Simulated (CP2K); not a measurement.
# BLYP-D3(BJ)/DZVP-MOLOPT-SR-GTH (core potential) run of SiCNClF2 (SMILES N#C[Si](F)(F)Cl)

What is the vertical ionisation energy of SiCNClF2 at BLYP-D3(BJ)/DZVP-MOLOPT-SR-GTH (core potential)? 

Program for the calculation: CP2K 2026.2.

2 further runs of the same task are left out: 2 set aside as unsound or not needed.

**1. Starting point**

SiCNClF2 has 6 atoms, charge 0, and is taken as a singlet. SMILES: `N#C[Si](F)(F)Cl`. The shape is that of a PBE0-D4/def2-TZVP optimisation.

Bond lengths: N1–C2 1.150 Å, C2–Si3 1.827 Å, Si3–F4 1.567 Å, Si3–F5 1.567 Å, Si3–Cl6 1.998 Å. Angles: N1–C2–Si3 179.1°, C2–Si3–F4 108.2°, C2–Si3–F5 108.2°, C2–Si3–Cl6 110.3°, F4–Si3–F5 108.8°, F4–Si3–Cl6 110.6°, F5–Si3–Cl6 110.6°.

**2. The energy at BLYP-D3(BJ)/DZVP-MOLOPT-SR-GTH (core potential)**

The input, calc.inp:

```
&global
 project_name calc
 run_type ENERGY
 print_level MEDIUM
&end

&force_eval
 method Quickstep
 &dft
  basis_set_file_name BASIS_MOLOPT
  potential_file_name GTH_POTENTIALS
  &qs
   method GPW
   eps_default 1.0E-10
  &end
  &mgrid
   cutoff 400
   rel_cutoff 50
   ngrids 4
  &end
  &poisson
   periodic NONE
   poisson_solver MULTIPOLE
  &end
  &scf
   scf_guess ATOMIC
   eps_scf 1.0E-06
   max_scf 40
   &ot
    minimizer DIIS
    preconditioner FULL_ALL
   &end
   &outer_scf
    eps_scf 1.0E-06
    max_scf 5
   &end
  &end
  &xc
   &xc_functional BLYP
   &end
   &vdw_potential
    potential_type PAIR_POTENTIAL
    &pair_potential
     type DFTD3(BJ)
     parameter_file_name dftd3.dat
     reference_functional BLYP
     r_cutoff 15
    &end
   &end
  &end
  &print
   &moments
    periodic F
    reference COM
    max_moment 1
   &end
   &mo_cubes
    nlumo 5
    nhomo -1
    write_cube F
   &end
   &hirshfeld OFF
   &end
  &end
 &end
 &subsys
  &cell
   abc 10.4 9.8 9.8
   periodic NONE
  &end
  &coord
   N      6.906650     3.522950     6.278200
   C      6.011350     4.005850     5.740800
   Si     4.586850     4.791850     4.910500
   F      3.493350     3.694850     4.673100
   F      5.068850     5.334350     3.521800
   Cl     3.862350     6.277050     6.034200
  &end
  &kind N
   basis_set DZVP-MOLOPT-SR-GTH-q5
   potential GTH-BLYP-q5
  &end
  &kind C
   basis_set DZVP-MOLOPT-SR-GTH-q4
   potential GTH-BLYP-q4
  &end
  &kind Si
   basis_set DZVP-MOLOPT-SR-GTH-q4
   potential GTH-BLYP-q4
  &end
  &kind F
   basis_set DZVP-MOLOPT-SR-GTH-q7
   potential GTH-BLYP-q7
  &end
  &kind Cl
   basis_set DZVP-MOLOPT-SR-GTH-q7
   potential GTH-BLYP-q7
  &end
 &end
&end
```

The run is started by

```console
$ OMP_NUM_THREADS=1 cp2k.psmp calc.inp > calc.out
```

The log of the run:

```text
CP2K| version string:                                       CP2K version 2026.2
[...]
 GLOBAL| Method name                                                        CP2K
[...]
 GLOBAL| Run type                                                         ENERGY
[...]
 DFT| Spin restricted Kohn-Sham (RKS) calculation                            RKS
 DFT| Multiplicity                                                             1
[...]
 DFT| Charge                                                                   0
[...]
 FUNCTIONAL| BECKE88:
 FUNCTIONAL| LYP:
[...]
 QS| Method:                                                                 GPW
[...]
 QS| Density cutoff [a.u.]:                                                200.0
[...]
 QS| Relative density cutoff [a.u.]:                                        25.0
[...]
                             - Atoms:                                          6
[...]
                             - Spherical basis functions:                     78
[...]
 Number of electrons:                                                         34
[...]
     1 OT DIIS     0.15E+00    0.8     0.18650634       -80.2850320890 -8.03E+01
[...]
    24 OT DIIS     0.15E+00    0.9     0.00000072       -83.0652650478 -6.25E-11
  *** SCF run converged in    24 steps ***
[...]
  Overlap energy of the core charge distribution:               0.00000751718462
  Self energy of the core charge distribution:               -211.53432339771655
  Core Hamiltonian energy:                                     57.85228549037424
  Hartree energy:                                              88.24534559706909
  Exchange-correlation energy:                                -17.61596356070840
  Dispersion energy:                                           -0.01261669398446
  Total energy:                                               -83.06526504778145
[...]
                     Mulliken Population Analysis
 #  Atom  Element  Kind  Atomic population                           Net charge
       1     N        1          5.372616                             -0.372616
       2     C        2          3.699443                              0.300557
       3     Si       3          3.361252                              0.638748
       4     F        4          7.264017                             -0.264017
       5     F        4          7.263436                             -0.263436
       6     Cl       5          7.039236                             -0.039236
 # Total charge                             34.000000                  0.000000
[...]
  Dipole moment [Debye]
    X= -0.1624899E+01 Y=  0.1393346E+01 Z= -0.2620167E+00  Total=      2.1564696
[...]
 HOMO - LUMO gap [eV] :    6.662124
 ENERGY| Total FORCE_EVAL ( QS ) energy [hartree]            -83.065265047781452
[...]
```

Wall time 23 s (1 thread of Arm Neoverse V1, shared host); peak memory 0.78 GiB.

**3. The doublet cation, same level**

The input, molecule.xyz:

```xyz
6

N      1.925400    -1.092200     1.077400
C      1.030100    -0.609300     0.540000
Si    -0.394400     0.176700    -0.290300
F     -1.487900    -0.920300    -0.527700
F      0.087600     0.719200    -1.679000
Cl    -1.118900     1.661900     0.833400
```

The input, mol.inp:

```
&GLOBAL
   PROJECT mol
   RUN_TYPE ENERGY
   PRINT_LEVEL MEDIUM
&END GLOBAL
&FORCE_EVAL
   METHOD QS
   &DFT
      BASIS_SET_FILE_NAME BASIS_MOLOPT
      POTENTIAL_FILE_NAME GTH_POTENTIALS
      CHARGE 1
      MULTIPLICITY 2
      SPIN_POLARIZED T
      ! Quickstep
      &QS
         METHOD GPW
         EPS_DEFAULT 1.0E-10
      &END QS
      &MGRID
         CUTOFF 400
         REL_CUTOFF 50
         NGRIDS 4
      &END MGRID
      ! cluster boundary conditions
      &POISSON
         PERIODIC NONE
         POISSON_SOLVER MULTIPOLE
      &END POISSON
      ! self-consistent field
      &SCF
         SCF_GUESS ATOMIC
         EPS_SCF 1.0E-06
         MAX_SCF 40
         &OT
            MINIMIZER CG
            PRECONDITIONER FULL_ALL
         &END OT
         &OUTER_SCF
            EPS_SCF 1.0E-06
            MAX_SCF 10
         &END OUTER_SCF
      &END SCF
      &XC
         &XC_FUNCTIONAL BLYP
         &END XC_FUNCTIONAL
         &VDW_POTENTIAL
            POTENTIAL_TYPE PAIR_POTENTIAL
            &PAIR_POTENTIAL
               TYPE DFTD3(BJ)
               PARAMETER_FILE_NAME dftd3.dat
               REFERENCE_FUNCTIONAL BLYP
               R_CUTOFF 15
            &END PAIR_POTENTIAL
         &END VDW_POTENTIAL
      &END XC
      &PRINT
         &MOMENTS
            PERIODIC F
            REFERENCE COM
            MAX_MOMENT 1
         &END MOMENTS
         &MO_CUBES
            NLUMO 5
            NHOMO -1
            WRITE_CUBE F
         &END MO_CUBES
         &HIRSHFELD OFF
         &END HIRSHFELD
      &END PRINT
   &END DFT
   &SUBSYS
      &CELL
         ABC 10.4 9.8 9.8
         PERIODIC NONE
      &END CELL
      &TOPOLOGY
         COORD_FILE_NAME molecule.xyz
         COORD_FILE_FORMAT XYZ
         &CENTER_COORDINATES
         &END CENTER_COORDINATES
      &END TOPOLOGY
      &KIND N
         BASIS_SET DZVP-MOLOPT-SR-GTH-q5
         POTENTIAL GTH-BLYP-q5
      &END KIND
      &KIND C
         BASIS_SET DZVP-MOLOPT-SR-GTH-q4
         POTENTIAL GTH-BLYP-q4
      &END KIND
      &KIND Si
         BASIS_SET DZVP-MOLOPT-SR-GTH-q4
         POTENTIAL GTH-BLYP-q4
      &END KIND
      &KIND F
         BASIS_SET DZVP-MOLOPT-SR-GTH-q7
         POTENTIAL GTH-BLYP-q7
      &END KIND
      &KIND Cl
         BASIS_SET DZVP-MOLOPT-SR-GTH-q7
         POTENTIAL GTH-BLYP-q7
      &END KIND
   &END SUBSYS
&END FORCE_EVAL
```

The run is started by

```console
$ OMP_NUM_THREADS=1 cp2k.psmp mol.inp > mol.out
```

The log of the run (excerpt; [...] marks lines left out):

```text
CP2K| version string:                                       CP2K version 2026.2
[...]
 GLOBAL| Method name                                                        CP2K
[...]
 GLOBAL| Run type                                                         ENERGY
[...]
 DFT| Spin unrestricted (spin-polarized) Kohn-Sham calculation               UKS
 DFT| Multiplicity                                                             2
[...]
 DFT| Charge                                                                   1
[...]
 FUNCTIONAL| BECKE88:
 FUNCTIONAL| LYP:
[...]
 QS| Method:                                                                 GPW
[...]
 QS| Density cutoff [a.u.]:                                                200.0
[...]
 QS| Relative density cutoff [a.u.]:                                        25.0
[...]
                             - Atoms:                                          6
[...]
                             - Spherical basis functions:                     78
[...]
 Number of electrons:                                                         17
[...]
     1 OT CG       0.15E+00    1.7     0.09209382       -79.8179347924 -7.98E+01
[...]
     7 OT CG       0.23E+00    1.7     0.00000091       -82.6200260510 -1.00E-09
  *** SCF run converged in     7 steps ***
[...]
  Overlap energy of the core charge distribution:               0.00000751718462
  Self energy of the core charge distribution:               -211.53432339771655
  Core Hamiltonian energy:                                     57.43774980914068
  Hartree energy:                                              88.74433132333100
  Exchange-correlation energy:                                -17.25517460897510
  Dispersion energy:                                           -0.01261669398446
  Total energy:                                               -82.62002605101979
[...]
                     Mulliken Population Analysis
 #  Atom  Element  Kind  Atomic population (alpha,beta) Net charge  Spin moment
       1     N        1         2.705467     2.362291    -0.067758     0.343177
       2     C        2         1.879334     1.727329     0.393337     0.152005
       3     Si       3         1.625473     1.658270     0.716257    -0.032797
[...]
  Dipole moment [Debye]
    X=  0.3814279E+00 Y=  0.1451299E+01 Z=  0.2575626E+01  Total=      2.9808735
[...]
 HOMO - LUMO gap [eV] :    0.136972
 ENERGY| Total FORCE_EVAL ( QS ) energy [hartree]            -82.620026051019792
[...]
```

Run time: 3.9 min. Hardware: 1 thread of Arm Neoverse V1, shared host; peak memory 0.99 GiB.

**4. What came out**

At BLYP-D3(BJ)/DZVP-MOLOPT-SR-GTH (core potential):

| quantity | value |
| --- | --- |
| singlet SiCNClF2: total energy | -83.06527 Eh |
| singlet SiCNClF2: dipole moment | 2.16 D |
| singlet SiCNClF2: HOMO energy | -8.84 eV |
| singlet SiCNClF2: LUMO energy | -2.18 eV |
| singlet SiCNClF2: HOMO–LUMO gap | 6.66 eV |
| singlet SiCNClF2: dispersion energy | -33.13 kJ/mol |
| doublet cation: total energy | -82.62003 Eh |
| doublet cation: HOMO energy (highest over α and β) | -15.49 eV |
| doublet cation: LUMO energy (lowest over α and β) | -15.36 eV |
| doublet cation: dispersion energy | -33.13 kJ/mol |
| doublet cation: ⟨S²⟩ | 0.756 |
| vertical ionisation energy (to the doublet cation) | 12.116 eV |

What this shows: Removing an electron at fixed nuclei costs 12.12 eV (1169 kJ/mol). −ε(HOMO) before ionisation, 8.84 eV, is 3.27 eV below this ionisation energy.
